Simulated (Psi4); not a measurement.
# MgBr (SMILES [Mg][Br]) at UPBE/aug-pcseg-2 (sweep point 3)

Aim: the vertical ionisation energy of MgBr at UPBE/aug-pcseg-2 (sweep point 3), from 2 runs. 

Program for the calculation: Psi4 1.11.

**1. The structure to begin with**

MgBr: 2 atoms, total charge 0, spin state doublet. As SMILES, `[Mg][Br]`. The shape is that of a PBE0-D4/def2-TZVP optimisation.

Bond lengths: Mg1–Br2 2.369 Å.

**2. A single-point energy at UPBE/aug-pcseg-2 (sweep point 3)**

Input file brmg.in:

```
memory 1.6 GB

molecule {
  0 2
  Mg    -0.994600     0.306400    -0.519100
  Br     1.024100    -0.366500     0.523200
  units angstrom
  symmetry c1
}

set {
  reference            uks
  puream               true
  scf_type             pk
  dft_radial_points    99
  dft_spherical_points 590
  maxiter              100
}

energy("pbe/aug-pcseg-2")
print_variables()
```

Launch:

```console
psi4 brmg.in brmg.out -n 1
```

brmg.out:

```text
[...]
  Running in c1 symmetry.
[...]
  Nuclear repulsion =   93.799672923556727
[...]
  Multiplicity = 2
[...]
  Nalpha       = 24
  Nbeta        = 23
[...]
    Number of basis functions: 87
[...]
   @UKS iter   1: -2773.41472934073954   -1.22128e+00   1.57123e-02 ADIIS/DIIS
[...]
   @UKS iter   9: -2773.82981121869716   -7.69660e-09   3.19772e-07 DIIS
[...]
   @S^2 Observed:                7.506702095E-01
[...]
    Orbital Energies [Eh]
    ---------------------
    Alpha Occupied:
       1A   -480.875464     2A    -61.713237     3A    -55.620684
       4A    -55.619395     5A    -55.619395     6A    -46.239661
       7A     -8.365687     8A     -6.237703     9A     -6.234022
      10A     -6.234022    11A     -2.975544    12A     -2.440579
      13A     -2.439455    14A     -2.439455    15A     -2.436633
      16A     -2.436631    17A     -1.767213    18A     -1.767213
      19A     -1.763812    20A     -0.665159    21A     -0.294512
      22A     -0.245969    23A     -0.245969    24A     -0.180882
    Alpha Virtual:
      25A     -0.067113    26A     -0.067113    27A     -0.021803
[...]
  @UKS Final Energy: -2773.82981121869716
   => Energetics <=
    Nuclear Repulsion Energy =             93.7996729235567273
    One-Electron Energy =               -4050.6377292573752129
    Two-Electron Energy =                1290.3512763597068442
    DFT Exchange-Correlation Energy =    -107.3430312445853190
    Empirical Dispersion Energy =           0.0000000000000000
    VV10 Nonlocal Energy =                  0.0000000000000000
    Total Energy =                      -2773.8298112186971593
[...]
 Multipole Moments:
 ------------------------------------------------------------------------------------
     Multipole            Electronic (a.u.)      Nuclear  (a.u.)        Total (a.u.)
 ------------------------------------------------------------------------------------
 L = 1.  Multiply by 2.5417464519 to convert [e a0] to [Debye]
 Dipole X            :          0.0000000            0.0000000            0.0000000
 Dipole Y            :          0.0000000            0.0000000            0.0000000
 Dipole Z            :          3.3969677           -4.6795368           -1.2825691
 Magnitude           :                                                    1.2825691
[...]
```

Run time: 5.4 s. Hardware: 1 thread of Intel Xeon 6975P-C (Granite Rapids), shared host; peak memory 0.61 GiB.

**3. The singlet cation, same level**

Input file calc.dat:

```
memory 1.6 GB

molecule {
  1 1
  Mg    -0.994600     0.306400    -0.519100
  Br     1.024100    -0.366500     0.523200
  symmetry c1
}

set globals {
  basis                aug-pcseg-2
  puream               true
  scf_type             pk
  dft_radial_points    99
  dft_spherical_points 590
}

result = energy('pbe')
print_variables()
```

Launch:

```console
psi4 calc.dat calc.out -n 1
```

calc.out:

```text
[...]
  Running in c1 symmetry.
[...]
  Nuclear repulsion =   93.799672923556727
[...]
  Multiplicity = 1
[...]
  Nalpha       = 23
  Nbeta        = 23
[...]
    Number of basis functions: 87
[...]
   @RKS iter   1: -2773.14359015106493   -9.50145e-01   1.54961e-02 DIIS/ADIIS
[...]
   @RKS iter   9: -2773.54627950110535   -3.83329e-08   6.09477e-08 DIIS
[...]
    Orbital Energies [Eh]
    ---------------------
    Doubly Occupied:
       1A   -481.086779     2A    -61.923575     3A    -55.832252
       4A    -55.829256     5A    -55.829256     6A    -46.544607
       7A     -8.575218     8A     -6.450693     9A     -6.441749
      10A     -6.441749    11A     -3.272749    12A     -2.652389
      13A     -2.650006    14A     -2.650006    15A     -2.643437
      16A     -2.643435    17A     -2.063145    18A     -2.063145
      19A     -2.060554    20A     -0.865741    21A     -0.499484
      22A     -0.437950    23A     -0.437950
[...]
  @RKS Final Energy: -2773.54627950110535
   => Energetics <=
    Nuclear Repulsion Energy =             93.7996729235567273
    One-Electron Energy =               -4039.9372998042308609
    Two-Electron Energy =                1279.7083387964009944
    DFT Exchange-Correlation Energy =    -107.1169914168321071
    Empirical Dispersion Energy =           0.0000000000000000
    VV10 Nonlocal Energy =                  0.0000000000000000
    Total Energy =                      -2773.5462795011053458
[...]
 Multipole Moments:
 ------------------------------------------------------------------------------------
     Multipole            Electronic (a.u.)      Nuclear  (a.u.)        Total (a.u.)
 ------------------------------------------------------------------------------------
 L = 1.  Multiply by 2.5417464519 to convert [e a0] to [Debye]
 Dipole X            :         -0.0000000            0.0000000           -0.0000000
 Dipole Y            :          0.0000000            0.0000000            0.0000000
 Dipole Z            :          0.1360362           -4.6795368           -4.5435006
 Magnitude           :                                                    4.5435006
[...]
```

Wall time 4.5 s (1 thread of Intel Xeon 6975P-C (Granite Rapids), shared host); peak memory 0.61 GiB.

**4. Summary of results**

Level: UPBE/aug-pcseg-2 (sweep point 3).

```
                                          quantity           value
                        doublet MgBr: total energy  -2773.82981 Eh
                       doublet MgBr: dipole moment          3.26 D
  doublet MgBr: HOMO energy (highest over α and β)        -4.92 eV
   doublet MgBr: LUMO energy (lowest over α and β)        -3.64 eV
                                doublet MgBr: ⟨S²⟩           0.751
                      singlet cation: total energy  -2773.54628 Eh
                       singlet cation: HOMO energy       -11.92 eV
                       singlet cation: LUMO energy       -10.32 eV
                     singlet cation: HOMO–LUMO gap         1.60 eV
vertical ionisation energy (to the singlet cation)        7.715 eV
```

The vertical ionisation energy comes to 7.72 eV (744 kJ/mol). Only the singlet of the ionised species was computed; a triplet could lie lower.
